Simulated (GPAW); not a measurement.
PtSe: relaxation of cell and atoms with BLYP

Crystal: PtSe.

```
CELL_PARAMETERS angstrom
0.00000 2.79841 2.79841
2.79841 0.00000 2.79841
2.79841 2.79841 0.00000
ATOMIC_POSITIONS crystal
Pt 0.50000 0.50000 0.50000
Se 0.00000 0.00000 0.00000
```

The cell comes from a database or a generator and needn't be the stable form of this composition.

| Quantity | Value |
| --- | --- |
| Program | GPAW 26.7.0 |
| Task | relaxation of cell and atoms |
| Functional | BLYP |
| Potentials or basis | PAW data sets generated in the run's folder for this functional |
| Cutoff | 600 eV |
| Basis | pw |
| k mesh | 8 × 8 × 8 |
| Occupations | fermi-dirac, width 0.05 eV |
| Spin | no spin polarisation |
| Eigensolver | davidson |
| Maxiter | 150 |
| Optimizer | BFGS |
| Fmax | 0.02 eV/Å |
| Max steps | 60 |
| Convergence | density=1e-05 forces=0.0001 |

```yaml
Relaxed_volume: 19.84 Å³/atom
Relaxed_cell: a = 3.829 Å, b = 3.829 Å, c = 3.829 Å, α = 60.00°, β = 60.00°, γ = 60.00°
Space_group_after_relaxing_to_0.05_Å: Fm-3m (No. 225)
Energy_gained_by_relaxing: 57.1 meV/atom
Ionic_steps: 5
Pressure_after_relaxing: 0.0 GPa
Band_gap_on_the_k_mesh: none (metal or under the smearing width)
```

Step by step:
```
step  energy change (eV)  largest force (eV/Å)  pressure (GPa)  volume (Å³)
   1              0.0000                0.0000           -7.95        43.83
   2             -0.0456                0.0000           -6.46        42.82
   3             -0.1117                0.0000            1.49        39.13
   4             -0.1142                0.0000           -0.18        39.75
   5             -0.1142                0.0000            0.00        39.68
```

Final structure:
```
CELL_PARAMETERS angstrom
0.00000 2.70725 2.70725
2.70725 0.00000 2.70725
2.70725 2.70725 0.00000
ATOMIC_POSITIONS crystal
Pt 0.50000 0.50000 0.50000
Se 0.00000 0.00000 0.00000
```

Levels at points of the mesh, in eV from the Fermi level:
| k point | band 8 | band 9 | band 10 | band 11 | band 12 | band 13 | band 14 | band 15 |
| --- | --- | --- | --- | --- | --- | --- | --- | --- |
| (0.00, 0.00, 0.00) | -2.79 | -2.79 | -1.38 | -1.38 | -1.38 | 0.96 | 10.51 | 11.37 |
| (0.50, 0.50, 0.00) | -2.85 | -2.41 | -1.68 | -1.68 | -1.22 | 0.04 | 8.54 | 11.11 |
| (0.50, 0.50, 0.50) | -1.97 | -1.97 | -1.55 | 2.47 | 2.47 | 3.64 | 6.43 | 6.43 |

It took 91 s on 1 thread of Arm Neoverse V1, with other jobs on the host, peak memory 0.21 GiB.

Caveat: the real-space grid changes only in steps as the cell moves. Spin-orbit coupling is left out, which matters for the levels of Pt.
